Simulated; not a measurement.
# In: a trial structure relaxed

Where does In go from the start given, Te type (C2/m, No. 12)?

Method: DFT PBE, scalar-relativistic, plane waves, PAW.

## Step 1: The starting structure

The structure is monoclinic, space group C2/m (No. 12). The conventional cell has a = 8.161 Å, b = 4.570 Å, c = 3.816 Å, α = 90.00°, β = 91.89°, γ = 90.00°. Around In (site symmetry m) lie 6 In at 2.88 to 3.13 Å. In (site symmetry 2/m) is surrounded by 6 In at 2.88 to 2.99 Å.

Cell or atoms stand a little off a more symmetric structure (R-3m at a tolerance of 0.3 Å), so results at this geometry aren't those of that ideal crystal.

Coordinates:

```xyz
3
Lattice="4.0804 -2.2851 0.0000 4.0804 2.2851 0.0000 -0.1257 0.0000 3.8137" Properties=species:S:1:pos:R:3 pbc="T T T"
In    5.4319    0.0000    2.5743
In    2.6033    0.0000    1.2395
In    0.0000    0.0000    0.0000
```

## Step 2: Probe: one point at the start

input.yaml

```yaml
crystal:
  lattice:
    - [4.0804199612, -2.2851354035, 0.0]
    - [4.0804199612, 2.2851354035, 0.0]
    - [-0.1257152131, 0.0, 3.8137148233]
  atoms:
    - { symbol: In, position: [0.676, 0.676, 0.675] }
    - { symbol: In, position: [0.324, 0.324, 0.325] }
    - { symbol: In, position: [0.0, 0.0, 0.0] }
basis:
  ecutwfc: 420
kpoints:
  mp_grid: { grid: [4, 4, 6] }
hamiltonian:
  xc: pbe
scf:
  occupations: { method: gaussian, width: 0.1 }
  lower_state_search: "off"
output:
  forces: true
  stress: true
  eigenvalues: true
```

Standard output (excerpt; [...] marks lines left out):

```text
Warning: RAYON_NUM_THREADS=1 ignored (pool sized by the plan → 1); use --threads N
[...]
Pseudopotentials: kind: paw
Pseudopotential: In, paw, valence charge 13, recommended cutoff 420 eV (normal), In.paw
Functional definition: PBE
[...]
Crystal: 3 atoms, lattice volume = 71.121 Å³
Basis set: ecut = 420 eV, 1389 PW (Γ), exchange–correlation on 64×64×54 points (8 copies of the dense FFT grid, shifted against one another)
Bands: 24, of which v1, the nominal top of the filled ones, is band 20 counted from 1 (19 counted from 0)
Symmetry: 4 space group operations
Space group: C2/m (ITA 12), of the structure as read, at distance tolerance 4.1e-5 Å
k-points: 34 of 96
[...]
SCF iter   1: F=—  HF=-16792.993632 eV  |F-HF|=—  |Δ(HF+E_count)|=         —  Δρ=1.08e-3  dr2=9.19e-4  ethr=1.77e-3  ⟨swp⟩=5.6  Hψ=3621  notcnv=0
[...]
SCF iter   6: F=-16792.991008 eV  HF=-16792.991008 eV  |F-HF|=8.55e-9  |Δ(HF+E_count)|=   2.76e-7  Δρ=3.80e-6  dr2=1.01e-8  ethr=2.56e-10  ⟨swp⟩=6.2  Hψ=3680  notcnv=0
[...]
SCF converged after 6 iterations
Free energy (F): -16792.991008 eV
[...]
E sigma→0 (E₀):  -16792.988492 eV
Entropy (-TS):   -0.005032 eV (-1.677 meV/atom)
Fermi energy:    11.596932 eV
[...]
--- Forces (eV/Å), atoms counted from 1 ---
  atom   1  In    -0.53226348     0.00000000    -0.08900662
  atom   2  In     0.53226348     0.00000000     0.08900662
  atom   3  In     0.00000000     0.00000000     0.00000000
[...]
--- Stress (GPa, compression-positive) ---
       12.377463       0.000000       1.826735
        0.000000       9.607515       0.000000
        1.826735       0.000000       9.867942
  P = ⅓ Tr σ = 10.6176 GPa (106.176 kbar)
--- Band table (eV; the first three rows and the last of 34) ---
  k-point 0: bands = ["-3.5112", "-3.4984", "-3.1695", "-3.1482", "-3.1075", "-3.0949", "-3.0820", "-3.0722", "-2.8767", "-2.8346", "-2.8148", "-2.7570", "-2.7452", "-2.7395", "-2.7259", "1.3832", "10.7766", "10.7824", "11.4969", "11.7302", "12.1108", "12.2126", "14.0503", "14.2740"]
[...]
```

Run time: 3.8 s. Hardware: 1 thread of an Arm CPU, shared host; peak memory 0.33 GiB.

Read-out: pressure 10.6 GPa, largest force 0.54 eV/Å, gap on this mesh none (metal). With stress or forces this large, a rough relaxation on a coarse mesh goes ahead of the careful one.

## Step 3: A loose first relaxation

Edit input.yaml of step 2 so:

```diff
@@ -12,3 +12,3 @@
 kpoints:
-  mp_grid: { grid: [4, 4, 6] }
+  mp_grid: { grid: [4, 4, 4] }
 hamiltonian:
@@ -22 +22,6 @@
   eigenvalues: true
+relax:
+  adjacent_minimum: "off"
+  f_tol: 0.04
+  max_steps: 70
+  cell: { stress_tol: 0.4 }
```

Standard output:

```text
Warning: RAYON_NUM_THREADS=1 ignored (pool sized by the plan → 1); use --threads N
Engine: dft, aarch64-unknown-linux-gnu
Pseudopotentials: kind: paw
Pseudopotential: In, paw, valence charge 13, recommended cutoff 420 eV (normal), In.paw
Functional definition: PBE
  parameter kappa = 0.804
  parameter beta = 0.06672455060314922
  exchange = pbe_x(kappa = kappa, mu = beta*pi^2/3)
  correlation = pbe_c(beta = beta)
Crystal: 3 atoms, lattice volume = 71.121 Å³
Basis set: ecut = 420 eV, 1389 PW (Γ), exchange–correlation on 64×64×54 points (8 copies of the dense FFT grid, shifted against one another)
Bands: 24, of which v1, the nominal top of the filled ones, is band 20 counted from 1 (19 counted from 0)
Symmetry: 4 space group operations
Space group: C2/m (ITA 12), of the structure as read, at distance tolerance 4.1e-5 Å
k-points: 24 of 64
Non-local potential: In, projectors of the file, l = 0: 2, l = 1: 2, l = 2: 2, l = 3: 2
PAW form: soft (Blöchl's): semilocal exchange-correlation on the pseudo side does not see the compensation charge
PAW one-centre angular grid: In, 590 points (default); XC on 64 Gauss nodes
Initial density: superposition of atomic densities (neutral atoms: chi_scale 0, normalization atom), corrected by the library's trained network
Initial wavefunctions: pseudopotential atomic-orbital guess
Functional: x = pbe(κ = 0.804, μ = 0.2195149727645171), c = pbe(β = 0.06672455060314922)
SCF iter   1: F=—  HF=-16793.063925 eV  |F-HF|=—  |Δ(HF+E_count)|=         —  Δρ=2.02e-3  dr2=3.26e-3  ethr=1.77e-3  ⟨swp⟩=5.7  Hψ=2567  notcnv=0
preconditioner: auto → Resta (q_TF=auto, 2.468 Å⁻¹)  ε∞=4.1  [insulator: Δε(μ)=0.159 eV  Ē_g=15.564 eV  σ=0.100 eV  W_gap=0.51  n_scr=20 (ndim 8)  ℏωp=27.5 eV  f_vac=0.000  D(μ)=1.35/eV (n_scr^D=8)  ε∞_Penn≈4.1]
SCF iter   2: F=—  HF=-16793.060783 eV  |F-HF|=—  |Δ(HF+E_count)|=   3.14e-3  Δρ=1.15e-3  dr2=1.35e-3  ethr=8.37e-6  ⟨swp⟩=1.9  Hψ=1103  notcnv=0
SCF iter   3: F=—  HF=-16793.060657 eV  |F-HF|=—  |Δ(HF+E_count)|=   1.25e-4  Δρ=6.95e-4  dr2=2.43e-4  ethr=3.46e-6  ⟨swp⟩=2.1  Hψ=1025  notcnv=0
SCF iter   4: F=—  HF=-16793.060581 eV  |F-HF|=—  |Δ(HF+E_count)|=   7.60e-5  Δρ=2.72e-4  dr2=3.51e-5  ethr=6.24e-7  ⟨swp⟩=2.0  Hψ=1031  notcnv=0
SCF iter   5: F=—  HF=-16793.060559 eV  |F-HF|=—  |Δ(HF+E_count)|=   2.23e-5  Δρ=4.22e-5  dr2=8.27e-7  ethr=9.01e-8  ⟨swp⟩=2.0  Hψ=1028  notcnv=0
SCF iter   6: F=—  HF=-16793.060559 eV  |F-HF|=—  |Δ(HF+E_count)|=   1.83e-7  Δρ=1.60e-5  dr2=1.22e-7  ethr=2.12e-9  ⟨swp⟩=2.3  Hψ=999  notcnv=0
SCF iter   7: F=-16793.060559 eV  HF=-16793.060559 eV  |F-HF|=3.19e-9  |Δ(HF+E_count)|=   5.74e-8  Δρ=2.41e-6  dr2=3.04e-9  ethr=2.56e-10  ⟨swp⟩=5.4  Hψ=2001  notcnv=0
SCF 1 converged in 7 iterations: F = -16793.060559 eV  dr2 = 3.04e-9
relax step   1: F+E_penalty+E_count = -16793.06055881 eV  Δ(F+E_penalty+E_count) = +0.000e0 eV  max|allowed force component| = 3.982e-1 eV/Å  Δτ_max = 0.0000 Å  P = +10.070 GPa  Ω = 71.121 Å³  (7 SCF iters, dr2 threshold 1.00e-7 eV, accepted)
Crystal: 3 atoms, lattice volume = 78.622 Å³
Basis set: ecut = 420 eV, 1537 PW (Γ), exchange–correlation on 64×64×54 points (8 copies of the dense FFT grid, shifted against one another)
Initial density: handed on by an earlier stage of this run
Initial wavefunctions: those handed on with the density
iter 1 solved again at ethr=1.89e-5 eV; its pass at ethr=3.10e-3 eV (dr2=7.36e-3 eV) is discarded
SCF iter   1: F=—  HF=-16793.420217 eV  |F-HF|=—  |Δ(HF+E_count)|=         —  Δρ=3.05e-3  dr2=7.39e-3  ethr=1.89e-5  ⟨swp⟩=1.6  Hψ=3668  notcnv=0
preconditioner: auto → Kerker (q_TF=auto, 2.427 Å⁻¹)  [metal: Δε(μ)=0.033 eV  Ē_g=15.189 eV  σ=0.100 eV  W_gap=0.18  n_scr=20 (ndim 8)  ℏωp=26.2 eV  f_vac=0.000  D(μ)=1.93/eV (n_scr^D=8)]
SCF iter   2: F=—  HF=-16793.418949 eV  |F-HF|=—  |Δ(HF+E_count)|=   1.27e-3  Δρ=1.83e-3  dr2=2.59e-3  ethr=1.89e-5  ⟨swp⟩=2.0  Hψ=1014  notcnv=0
SCF iter   3: F=—  HF=-16793.418679 eV  |F-HF|=—  |Δ(HF+E_count)|=   2.69e-4  Δρ=4.27e-4  dr2=1.65e-4  ethr=6.63e-6  ⟨swp⟩=2.0  Hψ=1044  notcnv=0
SCF iter   4: F=—  HF=-16793.418676 eV  |F-HF|=—  |Δ(HF+E_count)|=   3.81e-6  Δρ=7.08e-5  dr2=4.91e-6  ethr=4.24e-7  ⟨swp⟩=2.5  Hψ=1052  notcnv=0
SCF iter   5: F=—  HF=-16793.418676 eV  |F-HF|=—  |Δ(HF+E_count)|=   9.46e-7  Δρ=1.69e-5  dr2=3.01e-7  ethr=1.26e-8  ⟨swp⟩=2.0  Hψ=683  notcnv=0
SCF iter   6: F=-16793.418676 eV  HF=-16793.418676 eV  |F-HF|=7.06e-9  |Δ(HF+E_count)|=   8.51e-9  Δρ=4.40e-6  dr2=2.13e-8  ethr=7.69e-10  ⟨swp⟩=4.9  Hψ=2090  notcnv=0
SCF 2 converged in 6 iterations: F = -16793.418676 eV  dr2 = 2.13e-8
relax step   2: F+E_penalty+E_count = -16793.41867646 eV  Δ(F+E_penalty+E_count) = -3.581e-1 eV  max|allowed force component| = 1.430e-1 eV/Å  Δτ_max = 0.0346 Å  P = +2.889 GPa  Ω = 78.622 Å³  energy of the carried Pulay correction = -2.146e-3 eV  (6 SCF iters, dr2 threshold 3.00e-7 eV, accepted)
Crystal: 3 atoms, lattice volume = 81.616 Å³
Basis set: ecut = 420 eV, 1611 PW (Γ), exchange–correlation on 64×64×54 points (8 copies of the dense FFT grid, shifted against one another)
iter 1 solved again at ethr=4.84e-6 eV; its pass at ethr=3.10e-3 eV (dr2=1.89e-3 eV) is discarded
SCF iter   1: F=—  HF=-16793.492113 eV  |F-HF|=—  |Δ(HF+E_count)|=         —  Δρ=1.50e-3  dr2=1.98e-3  ethr=4.84e-6  ⟨swp⟩=2.0  Hψ=3610  notcnv=0
preconditioner: auto → Kerker (q_TF=auto, 2.412 Å⁻¹)  [metal: Δε(μ)=0.072 eV  Ē_g=14.996 eV  σ=0.100 eV  W_gap=0.35  n_scr=20 (ndim 8)  ℏωp=25.7 eV  f_vac=0.000  D(μ)=1.81/eV (n_scr^D=8)]
SCF iter   2: F=—  HF=-16793.491807 eV  |F-HF|=—  |Δ(HF+E_count)|=   3.06e-4  Δρ=9.18e-4  dr2=7.77e-4  ethr=4.84e-6  ⟨swp⟩=2.0  Hψ=1009  notcnv=0
SCF iter   3: F=—  HF=-16793.491700 eV  |F-HF|=—  |Δ(HF+E_count)|=   1.07e-4  Δρ=1.89e-4  dr2=5.38e-5  ethr=1.99e-6  ⟨swp⟩=2.7  Hψ=1049  notcnv=0
SCF iter   4: F=—  HF=-16793.491692 eV  |F-HF|=—  |Δ(HF+E_count)|=   8.92e-6  Δρ=4.79e-5  dr2=3.13e-6  ethr=1.38e-7  ⟨swp⟩=2.3  Hψ=790  notcnv=0
SCF iter   5: F=-16793.491692 eV  HF=-16793.491692 eV  |F-HF|=1.84e-8  |Δ(HF+E_count)|=   6.11e-8  Δρ=1.18e-5  dr2=1.55e-7  ethr=7.69e-10  ⟨swp⟩=3.5  Hψ=2403  notcnv=0
SCF 3 converged in 5 iterations: F = -16793.491692 eV  dr2 = 1.55e-7
relax step   3: F+E_penalty+E_count = -16793.49169156 eV  Δ(F+E_penalty+E_count) = -7.302e-2 eV  max|allowed force component| = 9.680e-2 eV/Å  Δτ_max = 0.0228 Å  P = +0.940 GPa  Ω = 81.616 Å³  energy of the carried Pulay correction = -2.910e-3 eV  (5 SCF iters, dr2 threshold 3.00e-7 eV, accepted)
[... from here on, the SCF cycles and remarks between the steps are left out ...]
relax step   4: F+E_penalty+E_count = -16793.51826508 eV  Δ(F+E_penalty+E_count) = -2.657e-2 eV  max|allowed force component| = 5.492e-3 eV/Å  Δτ_max = 0.0240 Å  P = -0.256 GPa  Ω = 83.513 Å³  energy of the carried Pulay correction = -3.370e-3 eV  (5 SCF iters, dr2 threshold 3.00e-7 eV, accepted)
relax step   5: F+E_penalty+E_count = -16793.52248756 eV  Δ(F+E_penalty+E_count) = -4.222e-3 eV  max|allowed force component| = 2.189e-2 eV/Å  Δτ_max = 0.0057 Å  P = -0.439 GPa  Ω = 83.626 Å³  energy of the carried Pulay correction = -3.397e-3 eV  (4 SCF iters, dr2 threshold 3.00e-7 eV, accepted)
relax step   6: F+E_penalty+E_count = -16793.52944191 eV  Δ(F+E_penalty+E_count) = -6.954e-3 eV  max|allowed force component| = 4.163e-3 eV/Å  Δτ_max = 0.0038 Å  P = -0.173 GPa  Ω = 83.113 Å³  energy of the carried Pulay correction = -3.275e-3 eV  (5 SCF iters, dr2 threshold 3.00e-7 eV, accepted)
relax step   7: F+E_penalty+E_count = -16793.52891040 eV  Δ(F+E_penalty+E_count) = +5.315e-4 eV  max|allowed force component| = 2.453e-2 eV/Å  Δτ_max = 0.0072 Å  P = +0.488 GPa  Ω = 82.033 Å³  energy of the carried Pulay correction = -3.013e-3 eV  (5 SCF iters, dr2 threshold 3.00e-7 eV, rejected (line search))
relax step   8: F+E_penalty+E_count = -16793.54390661 eV  Δ(F+E_penalty+E_count) = -1.446e-2 eV  max|allowed force component| = 3.921e-3 eV/Å  Δτ_max = 0.0051 Å  P = -0.139 GPa  Ω = 83.228 Å³  energy of the carried Pulay correction = -3.302e-3 eV  (7 SCF iters, accepted)
relax step   9: F+E_penalty+E_count = -16793.54726272 eV  Δ(F+E_penalty+E_count) = -3.356e-3 eV  max|allowed force component| = 1.440e-2 eV/Å  Δτ_max = 0.0037 Å  P = +0.027 GPa  Ω = 82.772 Å³  energy of the carried Pulay correction = -3.193e-3 eV  (5 SCF iters, dr2 threshold 3.00e-7 eV, accepted)
relax step  10: F+E_penalty+E_count = -16793.54894691 eV  Δ(F+E_penalty+E_count) = -1.684e-3 eV  max|allowed force component| = 1.646e-3 eV/Å  Δτ_max = 0.0031 Å  P = +0.054 GPa  Ω = 82.744 Å³  energy of the carried Pulay correction = -3.186e-3 eV  (3 SCF iters, dr2 threshold 3.00e-7 eV, accepted)
relax step  11: F+E_penalty+E_count = -16793.55493969 eV  Δ(F+E_penalty+E_count) = -5.993e-3 eV  max|allowed force component| = 1.664e-3 eV/Å  Δτ_max = 0.0000 Å  P = +0.181 GPa  Ω = 82.744 Å³  stress off target by 5.69e-1 GPa  SCF on the basis re-selected at this cell (its energy is not comparable with the rows above)  (4 SCF iters)
relax step  12: F+E_penalty+E_count = -16793.55588446 eV  Δ(F+E_penalty+E_count) = -9.448e-4 eV  max|allowed force component| = 3.429e-4 eV/Å  Δτ_max = 0.0003 Å  P = +0.083 GPa  Ω = 82.875 Å³  energy of the carried Pulay correction = -3.547e-5 eV  (3 SCF iters, dr2 threshold 3.00e-7 eV, accepted)
iter 1 solved again at ethr=3.31e-7 eV; its pass at ethr=3.10e-3 eV (dr2=1.29e-4 eV) is discarded
SCF iter   1: F=—  HF=-16793.555936 eV  |F-HF|=—  |Δ(HF+E_count)|=         —  Δρ=2.21e-5  dr2=1.26e-7  ethr=3.31e-7  ⟨swp⟩=2.5  Hψ=3818  notcnv=0
eigensolver tolerance schedule: the retry pair's looser diagonalisation over-reported the residual by 1018.23 of it (diagonalisation noise at 0.12 of the residual, at the tolerance the schedule requests for it); recorded, not acted on — ethr = c·dr2/N_el stays at c = 1.0e-1
preconditioner: auto → Resta (q_TF=auto, 2.406 Å⁻¹)  ε∞=3.9  [insulator: Δε(μ)=0.170 eV  Ē_g=14.927 eV  σ=0.100 eV  W_gap=0.70  n_scr=20 (ndim 8)  ℏωp=25.5 eV  f_vac=0.000  D(μ)=1.22/eV (n_scr^D=8)  ε∞_Penn≈3.9]
SCF iter   2: F=—  HF=-16793.555931 eV  |F-HF|=—  |Δ(HF+E_count)|=   4.83e-6  Δρ=1.22e-5  dr2=4.88e-8  ethr=3.24e-10  ⟨swp⟩=2.3  Hψ=1048  notcnv=0
SCF iter   3: F=—  HF=-16793.555931 eV  |F-HF|=—  |Δ(HF+E_count)|=   8.75e-8  Δρ=2.60e-6  dr2=4.30e-9  ethr=1.25e-10  ⟨swp⟩=2.0  Hψ=991  notcnv=0
SCF iter   4: F=-16793.555931 eV  HF=-16793.555931 eV  |F-HF|=2.95e-10  |Δ(HF+E_count)|=   1.55e-9  Δρ=1.12e-6  dr2=6.47e-10  ethr=4.92e-12  ⟨swp⟩=5.0  Hψ=2183  notcnv=0
SCF 13 converged in 4 iterations: F = -16793.555931 eV  dr2 = 6.47e-10
relax step  13: F+E_penalty+E_count = -16793.55593118 eV  Δ(F+E_penalty+E_count) = -4.672e-5 eV  max|allowed force component| = 3.389e-4 eV/Å  Δτ_max = 0.0000 Å  P = +0.083 GPa  Ω = 82.875 Å³  stress off target by 3.08e-1 GPa  SCF on the basis re-selected at this cell (its energy is not comparable with the rows above)  (4 SCF iters)
basis re-selected at this cell: Δ(F+E_penalty+E_count) = -4.672e-5 eV, ΔP = -0.000 GPa vs the last step (what re-selecting the basis moved, of the pressure what is left beyond the Pulay correction that the steps carried, after the strain that the cell walked since its last selection, with what the two solves' SCF thresholds leave and, on support functions, any second-order correction that the steps lacked; it is no measure of the basis error at this ecutwfc). This SCF's stress stands 3.08e-1 GPa from its target on what of the cell is left free (relax.cell.stress_tol is 4.00e-1 GPa) and its largest allowed force component is 3.39e-4 eV/Å (relax.f_tol is 4.00e-2 eV/Å): within both
SCF converged after 4 iterations
Free energy (F): -16793.555931 eV
Harris-Foulkes:  -16793.555931 eV  (|F-HF|=2.95e-10)
Internal energy: -16793.549807 eV  (E = F + TS)
E sigma→0 (E₀):  -16793.552869 eV
Entropy (-TS):   -0.006125 eV (-2.042 meV/atom)
Fermi energy:    9.495584 eV
--- Per-component energies (eV) ---
  E_band       = -100.339664
  E_kinetic    = 723.333788
  E_local      = -3364.468042  (includes V_loc(G=0)·N_el)
  E_nonlocal   = 1098.151716
  E_hartree    = 1319.815357
  E_xc         = -647.228091
  E_vxc        = -298.998838  (∫ρ·V_xc dr)
  E_paw        = -12457.073636  (= ΣΔE_a)
  E_vpaw       = -897.990122  (= ΣTr[D̂ρ^β])
  E_aug_tail   = 0.000077  (compensation charges beyond the density's cutoff)
  E_ewald      = -3466.080975
  E_smearing   = -0.006125  (= −TS)
  E_closure    = 0.000000  (closes the sum)
  Σ components = -16793.555931   (vs F -16793.555931, Δ=0.00e0)
--- Forces (eV/Å), atoms counted from 1 ---
  atom   1  In     0.00033895    -0.00000000     0.00014266
  atom   2  In    -0.00033895     0.00000000    -0.00014266
  atom   3  In     0.00000000     0.00000000     0.00000000
  max |Σ_I F_I| component: 2.71e-20 eV/Å
--- Stress (GPa, compression-positive) ---
       -0.217334       0.000000      -0.115443
        0.000000       0.182657       0.000000
       -0.115443       0.000000       0.282768
  P = ⅓ Tr σ = 0.0827 GPa (0.827 kbar)
--- Band table (eV; the first three rows and the last of 24) ---
  k-point 0: bands = ["-5.3811", "-5.3120", "-5.1397", "-5.1397", "-5.1028", "-5.1028", "-5.0738", "-5.0737", "-4.9989", "-4.9540", "-4.9540", "-4.9501", "-4.8813", "-4.8813", "-4.8585", "0.2667", "7.8647", "7.8647", "9.6501", "9.6507", "10.1682", "10.1686", "12.0349", "12.0354"]
  k-point 1: bands = ["-5.3495", "-5.2981", "-5.2303", "-5.2205", "-5.1276", "-5.0913", "-5.0903", "-5.0878", "-4.9915", "-4.9848", "-4.9325", "-4.9302", "-4.8710", "-4.8083", "-4.7457", "0.9076", "5.7779", "8.1220", "9.9603", "10.2496", "10.6086", "10.8928", "11.2565", "13.0984"]
  k-point 2: bands = ["-5.2900", "-5.2862", "-5.2491", "-5.2491", "-5.2430", "-5.2429", "-5.0457", "-5.0119", "-5.0118", "-4.9148", "-4.9148", "-4.9069", "-4.9068", "-4.7483", "-4.6942", "2.8180", "2.8184", "8.8319", "9.6221", "11.7467", "12.0138", "12.0139", "12.3365", "12.3366"]
  k-point 23: bands = ["-5.4299", "-5.2481", "-5.1792", "-5.1790", "-5.1103", "-5.1103", "-5.1057", "-5.1057", "-4.9691", "-4.9690", "-4.9143", "-4.8660", "-4.8660", "-4.8623", "-4.8128", "4.0924", "4.0925", "5.0401", "6.2923", "10.7828", "10.7832", "11.3347", "11.3348", "15.9264"]
--- Relaxed structure (11 steps of the walk, 10 accepted, 2 SCFs on fresh bases) ---
  F+E_penalty+E_count = -16793.55593118 eV   max|allowed force component| = 3.389e-4 eV/Å   (the final SCF, on the basis selected at the relaxed cell)
  cell:  # Å, volume = 82.8751 Å³
    - [4.587103493422866, -2.2870066227170254, -0.24934060497698274]
    - [4.587103493422866, 2.2870066227170254, -0.24934060497698274]
    - [-0.37436897891987475, 0.0, 3.9702695423504157]
  atoms:
    - { symbol: In, position: [0.6666581975309729, 0.6666581975309729, 0.6666435646123308] }
    - { symbol: In, position: [0.3333418024690273, 0.3333418024690273, 0.3333564353876692] }
    - { symbol: In, position: [-1.4054334648013153e-19, -1.4054334648013153e-19, 7.581074955135014e-20] }
```

Wall time 37 s (1 thread of an Arm CPU, shared host); peak memory 0.35 GiB.

The steps of the relaxation:

| step | E - E(step 1) (eV/cell) | largest force component (eV/Å) | pressure (GPa) | volume (Å³) |
| --- | --- | --- | --- | --- |
| 1 | 0.0000 | 0.3982 | 10.07 | 71.12 |
| 2 | -0.3581 | 0.1430 | 2.89 | 78.62 |
| 3 | -0.4311 | 0.0968 | 0.94 | 81.62 |
| 4 | -0.4577 | 0.0055 | -0.26 | 83.51 |
| 5 | -0.4619 | 0.0219 | -0.44 | 83.63 |
| 6 | -0.4689 | 0.0042 | -0.17 | 83.11 |
| 7 | -0.4684 | 0.0245 | 0.49 | 82.03 |
| 8 | -0.4833 | 0.0039 | -0.14 | 83.23 |
| 9 | -0.4867 | 0.0144 | 0.03 | 82.77 |
| 10 | -0.4884 | 0.0016 | 0.05 | 82.74 |
| 11 | -0.4944 | 0.0017 | 0.18 | 82.74 |
| 12 | -0.4953 | 0.0003 | 0.08 | 82.88 |
| 13 | -0.4954 | 0.0003 | 0.08 | 82.88 |

Step 1 is the start. Steps 11, 13 each repeat the geometry before them on a plane-wave basis chosen anew, so the energy can jump there without any move.

Lengths and angles in the start's conventional setting:

|  | before | after | change |
| --- | --- | --- | --- |
| a (Å) | 8.161 | 9.188 | +12.6 % |
| b (Å) | 4.570 | 4.574 | +0.1 % |
| c (Å) | 3.816 | 3.988 | +4.5 % |
| β (°) | 91.89 | 98.50 | +7.2 % |
| volume (Å³/atom) | 23.71 | 27.63 | +16.5 % |
| shortest distance (Å) | 2.883 | 3.153 | +9.4 % |
| space group (0.01 Å) | C2/m | C2/m | same |

Forces and stress were held to the start's 4 operations: a distortion of lower symmetry was not tested.

[end of part 1 of 2]
